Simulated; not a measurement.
# Ga4As3N: one candidate of a structure search, part 2 of 3

Aim: relax a trial structure of Ga4As3N and see where it ends.

DFT PBE, scalar-relativistic, plane waves, PAW. The steps go on from the part before.

### Step 3. Coarse relaxation

input.yaml

```yaml
crystal:
  lattice:
    - [5.38427625, 0.0, 0.0]
    - [0.0, 5.38427625, 0.0]
    - [0.0, 0.0, 5.38427625]
  atoms:
    - { symbol: Ga, position: [0.0, 0.5, 0.5] }
    - { symbol: Ga, position: [0.5, 0.5, 0.0] }
    - { symbol: Ga, position: [0.0, 0.0, 0.0] }
    - { symbol: Ga, position: [0.5, 0.0, 0.5] }
    - { symbol: As, position: [0.5, 0.0, 0.0] }
    - { symbol: As, position: [0.0, 0.0, 0.5] }
    - { symbol: As, position: [0.0, 0.5, 0.0] }
    - { symbol: "N", position: [0.5, 0.5, 0.5] }
basis:
  ecutwfc: 420
kpoints:
  mp_grid: { grid: [4, 4, 4] }
hamiltonian:
  xc: pbe
scf:
  occupations: { method: gaussian, width: 0.1 }
  lower_state_search: "off"
output:
  forces: true
  stress: true
  eigenvalues: true
relax:
  adjacent_minimum: "off"
  f_tol: 0.04
  max_steps: 70
  cell: { stress_tol: 0.4 }
```

On the command line:

```console
$ dft run input.yaml --threads 1 --pin off --max-ram 2560MiB --backend cpu --events-out ev --progress --plain --runs-dir out
```

The program printed:

```text
Warning: RAYON_NUM_THREADS=1 ignored (pool sized by the plan → 1); use --threads N
Engine: dft, x86_64-unknown-linux-gnu
Pseudopotentials: kind: paw
Pseudopotential: Ga, paw, valence charge 13, recommended cutoff 420 eV (normal), Ga.paw
Pseudopotential: As, paw, valence charge 15, recommended cutoff 420 eV (normal), As.paw
Pseudopotential: N, paw, valence charge 5, recommended cutoff 420 eV (normal), N.paw
Functional definition: PBE
  parameter kappa = 0.804
  parameter beta = 0.06672455060314922
  exchange = pbe_x(kappa = kappa, mu = beta*pi^2/3)
  correlation = pbe_c(beta = beta)
Crystal: 8 atoms, lattice volume = 156.092 Å³
Basis set: ecut = 420 eV, 2969 PW (Γ), exchange–correlation on 72×72×72 points (8 copies of the dense FFT grid, shifted against one another)
Bands: 62, of which v1, the nominal top of the filled ones, is band 51 counted from 1 (50 counted from 0)
Symmetry: 48 space group operations
Space group: Pm-3m (ITA 221), of the structure as read, at distance tolerance 5.4e-5 Å
k-points: 10 of 64
Non-local potential: Ga, projectors of the file, l = 0: 2, l = 1: 2, l = 2: 3, l = 3: 1
Non-local potential: As, projectors of the file, l = 0: 2, l = 1: 2, l = 2: 3, l = 3: 1
Non-local potential: N, projectors of the file, l = 0: 2, l = 1: 2, l = 2: 1
PAW form: soft (Blöchl's): semilocal exchange-correlation on the pseudo side does not see the compensation charge
PAW one-centre angular grid: Ga, 590 points (default); XC on 64 Gauss nodes
PAW one-centre angular grid: As, 590 points (default); XC on 64 Gauss nodes
PAW one-centre angular grid: N, 110 points (default); XC on 64 Gauss nodes
Initial density: superposition of atomic densities (neutral atoms: chi_scale 0, normalization atom), corrected by the library's trained network
Initial wavefunctions: pseudopotential atomic-orbital guess
Functional: x = pbe(κ = 0.804, μ = 0.2195149727645171), c = pbe(β = 0.06672455060314922)
SCF iter   1: F=—  HF=-30081.513255 eV  |F-HF|=—  |Δ(HF+E_count)|=         —  Δρ=3.57e-3  dr2=4.37e-2  ethr=1.77e-3  ⟨swp⟩=6.0  Hψ=2143  notcnv=0  defer=2
preconditioner: auto → Kerker (q_TF=auto, 2.542 Å⁻¹)  [metal: Δε(μ)=0.072 eV  Ē_g=14.041 eV  σ=0.100 eV  W_gap=0.37  n_scr=32 (ndim 8)  ℏωp=25.2 eV  f_vac=0.000  D(μ)=7.05/eV (n_scr^D=56)]
SCF iter   2: F=—  HF=-30081.504859 eV  |F-HF|=—  |Δ(HF+E_count)|=   8.40e-3  Δρ=2.42e-3  dr2=1.91e-2  ethr=4.28e-5  ⟨swp⟩=1.1  Hψ=721  notcnv=0  defer=4
SCF iter   3: F=—  HF=-30081.501984 eV  |F-HF|=—  |Δ(HF+E_count)|=   2.88e-3  Δρ=1.27e-3  dr2=3.10e-3  ethr=1.87e-5  ⟨swp⟩=2.0  Hψ=932  notcnv=0  defer=4
SCF iter   4: F=—  HF=-30081.499775 eV  |F-HF|=—  |Δ(HF+E_count)|=   2.21e-3  Δρ=4.49e-4  dr2=5.47e-4  ethr=3.04e-6  ⟨swp⟩=2.0  Hψ=922  notcnv=0  defer=4
SCF iter   5: F=—  HF=-30081.499682 eV  |F-HF|=—  |Δ(HF+E_count)|=   9.28e-5  Δρ=1.59e-4  dr2=3.54e-5  ethr=5.37e-7  ⟨swp⟩=2.0  Hψ=1062  notcnv=0  defer=4
SCF iter   6: F=—  HF=-30081.499509 eV  |F-HF|=—  |Δ(HF+E_count)|=   1.73e-4  Δρ=6.60e-5  dr2=7.10e-6  ethr=3.47e-8  ⟨swp⟩=2.0  Hψ=1097  notcnv=0  defer=4
SCF iter   7: F=—  HF=-30081.499507 eV  |F-HF|=—  |Δ(HF+E_count)|=   1.90e-6  Δρ=3.90e-5  dr2=2.35e-6  ethr=6.96e-9  ⟨swp⟩=2.0  Hψ=977  notcnv=0  defer=4
SCF iter   8: F=—  HF=-30081.499507 eV  |F-HF|=—  |Δ(HF+E_count)|=   3.33e-7  Δρ=1.49e-5  dr2=2.95e-7  ethr=2.31e-9  ⟨swp⟩=2.0  Hψ=938  notcnv=0  defer=4
SCF iter   9: F=-30081.499507 eV  HF=-30081.499507 eV  |F-HF|=2.76e-8  |Δ(HF+E_count)|=   3.07e-7  Δρ=5.10e-6  dr2=3.05e-8  ethr=9.80e-11  ⟨swp⟩=12.0  Hψ=2898  notcnv=0
SCF 1 converged in 9 iterations: F = -30081.499507 eV  dr2 = 3.05e-8
relax step   1: F+E_penalty+E_count = -30081.49950692 eV  Δ(F+E_penalty+E_count) = +0.000e0 eV  max|allowed force component| = 2.720e-29 eV/Å  Δτ_max = 0.0000 Å  P = -6.535 GPa  Ω = 156.092 Å³  (9 SCF iters, dr2 threshold 1.00e-7 eV, accepted)
Crystal: 8 atoms, lattice volume = 135.696 Å³
Basis set: ecut = 420 eV, 2601 PW (Γ), exchange–correlation on 72×72×72 points (8 copies of the dense FFT grid, shifted against one another)
Initial density: handed on by an earlier stage of this run
Initial wavefunctions: those handed on with the density
iter 1 solved again at ethr=1.03e-4 eV; its pass at ethr=3.10e-3 eV (dr2=1.05e-1 eV) is discarded
SCF iter   1: F=—  HF=-30081.870370 eV  |F-HF|=—  |Δ(HF+E_count)|=         —  Δρ=7.93e-3  dr2=1.05e-1  ethr=1.03e-4  ⟨swp⟩=1.4  Hψ=2841  notcnv=0
preconditioner: auto → Resta (q_TF=auto, 2.602 Å⁻¹)  ε∞=4.4  [insulator: Δε(μ)=0.120 eV  Ē_g=14.628 eV  σ=0.100 eV  W_gap=0.60  n_scr=32 (ndim 8)  ℏωp=27.0 eV  f_vac=0.000  D(μ)=3.43/eV (n_scr^D=26)  ε∞_Penn≈4.4]
SCF iter   2: F=—  HF=-30081.859191 eV  |F-HF|=—  |Δ(HF+E_count)|=   1.12e-2  Δρ=4.20e-3  dr2=2.95e-2  ethr=1.03e-4  ⟨swp⟩=1.2  Hψ=626  notcnv=0
SCF iter   3: F=—  HF=-30081.856266 eV  |F-HF|=—  |Δ(HF+E_count)|=   2.93e-3  Δρ=6.20e-4  dr2=5.30e-4  ethr=2.89e-5  ⟨swp⟩=2.0  Hψ=764  notcnv=0
SCF iter   4: F=—  HF=-30081.856290 eV  |F-HF|=—  |Δ(HF+E_count)|=   2.47e-5  Δρ=2.85e-4  dr2=8.88e-5  ethr=5.19e-7  ⟨swp⟩=2.0  Hψ=1129  notcnv=0
SCF iter   5: F=—  HF=-30081.856318 eV  |F-HF|=—  |Δ(HF+E_count)|=   2.80e-5  Δρ=8.54e-5  dr2=8.73e-6  ethr=8.71e-8  ⟨swp⟩=2.0  Hψ=1113  notcnv=0
SCF iter   6: F=—  HF=-30081.856320 eV  |F-HF|=—  |Δ(HF+E_count)|=   1.80e-6  Δρ=3.89e-5  dr2=2.04e-6  ethr=8.56e-9  ⟨swp⟩=2.4  Hψ=1107  notcnv=0
SCF iter   7: F=-30081.856320 eV  HF=-30081.856320 eV  |F-HF|=1.67e-9  |Δ(HF+E_count)|=   2.40e-7  Δρ=1.23e-5  dr2=2.38e-7  ethr=7.84e-10  ⟨swp⟩=6.2  Hψ=2678  notcnv=0
SCF 2 converged in 7 iterations: F = -30081.856320 eV  dr2 = 2.38e-7
relax step   2: F+E_penalty+E_count = -30081.85632036 eV  Δ(F+E_penalty+E_count) = -3.568e-1 eV  max|allowed force component| = 1.371e-28 eV/Å  Δτ_max = 0.0000 Å  P = +2.327 GPa  Ω = 135.696 Å³  energy of the carried Pulay correction = +1.291e-2 eV  (7 SCF iters, dr2 threshold 8.00e-7 eV, accepted)
Crystal: 8 atoms, lattice volume = 140.515 Å³
Basis set: ecut = 420 eV, 2777 PW (Γ), exchange–correlation on 72×72×72 points (8 copies of the dense FFT grid, shifted against one another)
iter 1 solved again at ethr=8.03e-6 eV; its pass at ethr=3.10e-3 eV (dr2=8.19e-3 eV) is discarded
SCF iter   1: F=—  HF=-30081.878405 eV  |F-HF|=—  |Δ(HF+E_count)|=         —  Δρ=2.12e-3  dr2=8.21e-3  ethr=8.03e-6  ⟨swp⟩=2.0  Hψ=2658  notcnv=0
preconditioner: auto → Kerker (q_TF=auto, 2.586 Å⁻¹)  [metal: Δε(μ)=0.086 eV  Ē_g=14.477 eV  σ=0.100 eV  W_gap=0.46  n_scr=32 (ndim 8)  ℏωp=26.6 eV  f_vac=0.000  D(μ)=5.47/eV (n_scr^D=32)]
SCF iter   2: F=—  HF=-30081.877826 eV  |F-HF|=—  |Δ(HF+E_count)|=   5.79e-4  Δρ=1.22e-3  dr2=2.83e-3  ethr=8.03e-6  ⟨swp⟩=1.2  Hψ=623  notcnv=0
SCF iter   3: F=—  HF=-30081.877572 eV  |F-HF|=—  |Δ(HF+E_count)|=   2.54e-4  Δρ=2.19e-4  dr2=1.56e-4  ethr=2.78e-6  ⟨swp⟩=2.0  Hψ=721  notcnv=0
SCF iter   4: F=—  HF=-30081.877531 eV  |F-HF|=—  |Δ(HF+E_count)|=   4.08e-5  Δρ=1.03e-4  dr2=2.56e-5  ethr=1.53e-7  ⟨swp⟩=2.1  Hψ=1113  notcnv=0
SCF iter   5: F=—  HF=-30081.877526 eV  |F-HF|=—  |Δ(HF+E_count)|=   4.58e-6  Δρ=3.82e-5  dr2=2.65e-6  ethr=2.51e-8  ⟨swp⟩=2.0  Hψ=1127  notcnv=0
SCF iter   6: F=-30081.877526 eV  HF=-30081.877526 eV  |F-HF|=2.54e-7  |Δ(HF+E_count)|=   6.68e-9  Δρ=2.19e-5  dr2=5.81e-7  ethr=7.84e-10  ⟨swp⟩=6.3  Hψ=2674  notcnv=0
SCF 3 converged in 6 iterations: F = -30081.877526 eV  dr2 = 5.81e-7
relax step   3: F+E_penalty+E_count = -30081.87752597 eV  Δ(F+E_penalty+E_count) = -2.121e-2 eV  max|allowed force component| = 8.415e-30 eV/Å  Δτ_max = 0.0000 Å  P = -0.579 GPa  Ω = 140.515 Å³  energy of the carried Pulay correction = +9.701e-3 eV  (6 SCF iters, dr2 threshold 8.00e-7 eV, accepted)
Crystal: 8 atoms, lattice volume = 139.527 Å³
iter 1 solved again at ethr=3.75e-7 eV; its pass at ethr=3.10e-3 eV (dr2=3.83e-4 eV) is discarded
SCF iter   1: F=—  HF=-30081.880200 eV  |F-HF|=—  |Δ(HF+E_count)|=         —  Δρ=4.46e-4  dr2=3.63e-4  ethr=3.75e-7  ⟨swp⟩=2.0  Hψ=2556  notcnv=0
preconditioner: auto → Resta (q_TF=auto, 2.589 Å⁻¹)  ε∞=4.4  [insulator: Δε(μ)=0.102 eV  Ē_g=14.507 eV  σ=0.100 eV  W_gap=0.53  n_scr=32 (ndim 8)  ℏωp=26.7 eV  f_vac=0.000  D(μ)=4.79/eV (n_scr^D=32)  ε∞_Penn≈4.4]
SCF iter   2: F=—  HF=-30081.880147 eV  |F-HF|=—  |Δ(HF+E_count)|=   5.22e-5  Δρ=2.37e-4  dr2=1.01e-4  ethr=3.56e-7  ⟨swp⟩=1.2  Hψ=624  notcnv=0
SCF iter   3: F=—  HF=-30081.880139 eV  |F-HF|=—  |Δ(HF+E_count)|=   8.44e-6  Δρ=3.58e-5  dr2=1.65e-6  ethr=9.91e-8  ⟨swp⟩=2.0  Hψ=727  notcnv=0
iter 4 did not close the SCF: its close was put off for the readings that it lacked (scf_convergence_deferred on its scf_iter line)
SCF iter   4: F=-30081.880139 eV  HF=-30081.880139 eV  |F-HF|=1.10e-7  |Δ(HF+E_count)|=   2.71e-7  Δρ=1.70e-5  dr2=3.48e-7  ethr=1.62e-9  ⟨swp⟩=2.0  Hψ=1124  notcnv=0
iter 5 did not close the SCF: its close was put off for the readings that it lacked (scf_convergence_deferred on its scf_iter line)
SCF iter   5: F=-30081.880139 eV  HF=-30081.880139 eV  |F-HF|=9.27e-9  |Δ(HF+E_count)|=   7.27e-8  Δρ=5.26e-6  dr2=3.67e-8  ethr=3.41e-10  ⟨swp⟩=2.0  Hψ=954  notcnv=0
SCF iter   6: F=-30081.880139 eV  HF=-30081.880139 eV  |F-HF|=3.49e-9  |Δ(HF+E_count)|=   2.11e-8  Δρ=1.85e-6  dr2=5.58e-9  ethr=3.60e-11  ⟨swp⟩=1.9  Hψ=1908  notcnv=0
SCF 4 converged in 6 iterations: F = -30081.880139 eV  dr2 = 5.58e-9
relax step   4: F+E_penalty+E_count = -30081.88013881 eV  Δ(F+E_penalty+E_count) = -2.613e-3 eV  max|allowed force component| = 2.352e-29 eV/Å  Δτ_max = 0.0000 Å  P = -0.049 GPa  Ω = 139.527 Å³  energy of the carried Pulay correction = +1.035e-2 eV  (6 SCF iters, dr2 threshold 8.00e-7 eV, accepted)
Initial wavefunctions: pseudopotential atomic-orbital guess (no wavefunctions were taken with the density)
iter 1 solved again at ethr=2.09e-7 eV; its pass at ethr=3.10e-3 eV (dr2=2.14e-4 eV) is discarded
SCF iter   1: F=—  HF=-30081.872092 eV  |F-HF|=—  |Δ(HF+E_count)|=         —  Δρ=2.16e-4  dr2=2.01e-5  ethr=2.09e-7  ⟨swp⟩=2.6  Hψ=3464  notcnv=0
preconditioner: auto → Resta (q_TF=auto, 2.589 Å⁻¹)  ε∞=4.4  [insulator: Δε(μ)=0.102 eV  Ē_g=14.508 eV  σ=0.100 eV  W_gap=0.52  n_scr=32 (ndim 8)  ℏωp=26.7 eV  f_vac=0.000  D(μ)=4.87/eV (n_scr^D=32)  ε∞_Penn≈4.4]
SCF iter   2: F=—  HF=-30081.872088 eV  |F-HF|=—  |Δ(HF+E_count)|=   4.28e-6  Δρ=1.63e-4  dr2=1.36e-5  ethr=1.97e-8  ⟨swp⟩=2.0  Hψ=1126  notcnv=0
SCF iter   3: F=—  HF=-30081.872102 eV  |F-HF|=—  |Δ(HF+E_count)|=   1.40e-5  Δρ=3.61e-5  dr2=5.32e-7  ethr=1.34e-8  ⟨swp⟩=2.0  Hψ=975  notcnv=0
SCF iter   4: F=—  HF=-30081.872099 eV  |F-HF|=—  |Δ(HF+E_count)|=   2.89e-6  Δρ=7.23e-6  dr2=4.32e-8  ethr=5.22e-10  ⟨swp⟩=2.0  Hψ=978  notcnv=0
SCF iter   5: F=—  HF=-30081.872099 eV  |F-HF|=—  |Δ(HF+E_count)|=   3.12e-8  Δρ=2.46e-6  dr2=3.25e-9  ethr=4.23e-11  ⟨swp⟩=2.0  Hψ=1130  notcnv=0
SCF iter   6: F=-30081.872099 eV  HF=-30081.872099 eV  |F-HF|=1.71e-10  |Δ(HF+E_count)|=   9.66e-9  Δρ=8.98e-7  dr2=3.20e-10  ethr=3.19e-12  ⟨swp⟩=4.5  Hψ=2202  notcnv=0
SCF 5 converged in 6 iterations: F = -30081.872099 eV  dr2 = 3.20e-10
relax step   5: F+E_penalty+E_count = -30081.87209933 eV  Δ(F+E_penalty+E_count) = +8.039e-3 eV  max|allowed force component| = 4.750e-30 eV/Å  Δτ_max = 0.0000 Å  P = -0.091 GPa  Ω = 139.527 Å³  stress off target by 9.08e-2 GPa  SCF on the basis re-selected at this cell (its energy is not comparable with the rows above)  (6 SCF iters)
basis re-selected at this cell: Δ(F+E_penalty+E_count) = +8.039e-3 eV, ΔP = -0.042 GPa vs the last step (what re-selecting the basis moved, of the pressure what is left beyond the Pulay correction that the steps carried, after the strain that the cell walked since its last selection, with what the two solves' SCF thresholds leave and, on support functions, any second-order correction that the steps lacked; it is no measure of the basis error at this ecutwfc). This SCF's stress stands 9.08e-2 GPa from its target on what of the cell is left free (relax.cell.stress_tol is 4.00e-1 GPa) and its largest allowed force component is 4.75e-30 eV/Å (relax.f_tol is 4.00e-2 eV/Å): within both
SCF converged after 6 iterations
Free energy (F): -30081.872099 eV
Harris-Foulkes:  -30081.872099 eV  (|F-HF|=1.71e-10)
Internal energy: -30081.847783 eV  (E = F + TS)
E sigma→0 (E₀):  -30081.859941 eV
Entropy (-TS):   -0.024316 eV (-3.040 meV/atom)
Fermi energy:    10.254431 eV
--- Per-component energies (eV) ---
  E_band       = -783.992293
  E_kinetic    = 892.772614
  E_local      = -12235.955586  (includes V_loc(G=0)·N_el)
  E_nonlocal   = -266.010137
  E_hartree    = 6167.963513
  E_xc         = -571.728443
  E_vxc        = -542.962245  (∫ρ·V_xc dr)
  E_paw        = -13587.457126  (= ΣΔE_a)
  E_vpaw       = -967.763831  (= ΣTr[D̂ρ^β])
  E_aug_tail   = -0.000459  (compensation charges beyond the density's cutoff)
  E_ewald      = -10481.432160
  E_smearing   = -0.024316  (= −TS)
  E_closure    = 0.000000  (closes the sum)
  Σ components = -30081.872099   (vs F -30081.872099, Δ=0.00e0)
--- Forces (eV/Å), atoms counted from 1 ---
  atom   1  Ga     0.00000000    -0.00000000    -0.00000000
  atom   2  Ga    -0.00000000    -0.00000000     0.00000000
  atom   3  Ga     0.00000000    -0.00000000    -0.00000000
  atom   4  Ga    -0.00000000    -0.00000000    -0.00000000
  atom   5  As    -0.00000000    -0.00000000     0.00000000
  atom   6  As    -0.00000000     0.00000000     0.00000000
  atom   7  As    -0.00000000     0.00000000     0.00000000
  atom   8  N      0.00000000     0.00000000     0.00000000
  max |Σ_I F_I| component: 8.08e-30 eV/Å
--- Stress (GPa, compression-positive) ---
       -0.090773       0.000000       0.000000
        0.000000      -0.090773       0.000000
        0.000000       0.000000      -0.090773
  P = ⅓ Tr σ = -0.0908 GPa (-0.908 kbar)
--- Band table (eV; the first three rows and the last of 10) ---
  k-point 0: bands = ["-25.2737", "-25.2737", "-25.2701", "-25.2638", "-25.2601", "-25.2601", "-25.2595", "-25.2595", "-25.2595", "-25.2552", "-25.2552", "-25.2552", "-25.2492", "-25.2492", "-25.2492", "-4.8735", "-4.8735", "-4.7728", "-4.6294", "-4.6224", "-4.6224", "-4.6224", "-4.5901", "-4.5901", "-4.5901", "-4.5708", "-4.5708", "-4.5275", "-4.5275", "-4.5275", "-4.5038", "-4.5038", "-4.4330", "-4.4330", "-4.4330", "-3.4379", "-1.0782", "0.1173", "0.1173", "4.5321", "4.5321", "4.5321", "6.1749", "7.3009", "7.3009", "7.4648", "7.4648", "7.4648", "8.1060", "8.1060", "8.1060", "10.1979", "10.1979", "10.1979", "10.4204", "14.2970", "14.2970", "14.2970", "17.6056", "17.6056", "17.6056", "18.6053"]
  k-point 1: bands = ["-25.2736", "-25.2732", "-25.2705", "-25.2632", "-25.2604", "-25.2601", "-25.2594", "-25.2594", "-25.2594", "-25.2553", "-25.2543", "-25.2543", "-25.2501", "-25.2501", "-25.2492", "-4.8412", "-4.8380", "-4.7362", "-4.6424", "-4.6197", "-4.6174", "-4.6174", "-4.5925", "-4.5899", "-4.5835", "-4.5835", "-4.5653", "-4.5387", "-4.5387", "-4.5275", "-4.5152", "-4.5110", "-4.4393", "-4.4393", "-4.4333", "-3.1594", "-1.3265", "-0.4235", "0.1769", "4.7516", "4.8339", "4.8339", "5.3732", "5.9029", "7.0062", "7.0062", "7.8676", "8.1479", "8.1479", "8.2070", "9.7560", "9.7560", "10.0166", "10.3289", "12.8635", "14.5721", "15.4483", "15.4483", "15.5540", "16.8838", "17.1132", "17.1132"]
  k-point 2: bands = ["-25.2734", "-25.2725", "-25.2710", "-25.2624", "-25.2609", "-25.2600", "-25.2594", "-25.2594", "-25.2594", "-25.2553", "-25.2522", "-25.2522", "-25.2522", "-25.2522", "-25.2492", "-4.8042", "-4.7938", "-4.6636", "-4.6585", "-4.6580", "-4.6164", "-4.6122", "-4.6122", "-4.5956", "-4.5636", "-4.5636", "-4.5634", "-4.5634", "-4.5556", "-4.5313", "-4.5275", "-4.5198", "-4.4458", "-4.4458", "-4.4335", "-2.3357", "-2.3228", "-0.6441", "0.2442", "4.6295", "4.7100", "5.4237", "5.4237", "5.8415", "6.1532", "6.1532", "7.2336", "8.6442", "8.6442", "9.0535", "9.0535", "10.6426", "11.1312", "12.0067", "13.3447", "14.9366", "14.9951", "15.0705", "16.2283", "16.3003", "16.3003", "16.7078"]
  k-point 9: bands = ["-25.2721", "-25.2721", "-25.2721", "-25.2609", "-25.2609", "-25.2609", "-25.2604", "-25.2588", "-25.2588", "-25.2525", "-25.2525", "-25.2525", "-25.2514", "-25.2514", "-25.2514", "-4.6989", "-4.6989", "-4.6989", "-4.6459", "-4.6139", "-4.6139", "-4.5909", "-4.5909", "-4.5909", "-4.5807", "-4.5807", "-4.5807", "-4.5479", "-4.5479", "-4.5479", "-4.5126", "-4.5126", "-4.4394", "-4.4394", "-4.4394", "-1.7517", "-1.0501", "-1.0501", "-1.0501", "2.0672", "2.7277", "2.7277", "2.7277", "10.1468", "10.1468", "10.1468", "10.5441", "10.5441", "10.5955", "10.5955", "10.5955", "11.1813", "13.2929", "13.2929", "13.2929", "13.3720", "13.3720", "13.3720", "14.0166", "14.0166", "14.0166", "15.0158"]
--- Relaxed structure (4 steps of the walk, 4 accepted, 1 SCFs on fresh bases) ---
  F+E_penalty+E_count = -30081.87209933 eV   max|allowed force component| = 4.750e-30 eV/Å   (the final SCF, on the basis selected at the relaxed cell)
  cell:  # Å, volume = 139.5274 Å³
    - [5.1866443028022235, 2.888894916580854e-34, 5.135813185032629e-34]
    - [-7.3827314534844035e-34, 5.1866443028022235, -5.135813185032629e-34]
    - [5.135813185032629e-34, -5.135813185032629e-34, 5.1866443028022235]
  atoms:
    - { symbol: Ga, position: [7.414724087686562e-35, 0.5, 0.5] }
    - { symbol: Ga, position: [0.5, 0.5, 1.7232713017533827e-36] }
    - { symbol: Ga, position: [1.0060178410284304e-35, -3.958866504082853e-36, -3.8657167039903416e-36] }
    - { symbol: Ga, position: [0.5, -1.2528648112760664e-35, 0.5] }
    - { symbol: As, position: [0.5, 2.0027207018634196e-36, 2.0958705022145626e-36] }
    - { symbol: As, position: [-1.0805376811327101e-35, 7.9643079084343e-36, 0.5] }
    - { symbol: As, position: [-2.2728551223541727e-35, 0.5, 2.095870502146776e-36] }
    - { symbol: N, position: [0.5, 0.5, 0.5] }
```

Wall time 24 s (1 thread of Intel Xeon Platinum 8488C (Sapphire Rapids), shared host); peak memory 0.51 GiB.

The steps of the relaxation:

```
step  E - E(step 1) (eV/cell)  largest force component (eV/Å)  pressure (GPa)  volume (Å³)
   1                   0.0000                          0.0000           -6.53       156.09
   2                  -0.3568                          0.0000            2.33       135.70
   3                  -0.3780                          0.0000           -0.58       140.52
   4                  -0.3806                          0.0000           -0.05       139.53
   5                  -0.3726                          0.0000           -0.09       139.53
```

Step 1 is the start. Step 5 repeats the geometry before it on a plane-wave basis chosen anew for that cell, so its energy need not be comparable with the rows above.

|  | before | after | change |
| --- | --- | --- | --- |
| a (Å) | 5.384 | 5.187 | -3.7 % |
| b (Å) | 5.384 | 5.187 | -3.7 % |
| c (Å) | 5.384 | 5.187 | -3.7 % |
| volume (Å³/atom) | 19.51 | 17.44 | -10.6 % |
| shortest distance (Å) | 2.692 | 2.593 | -3.7 % |
| space group (0.01 Å) | Pm-3m | Pm-3m | same |

Forces and stress were held to the start's 48 operations: a distortion of lower symmetry was not tested.

(Continued in part 3 of 3.)
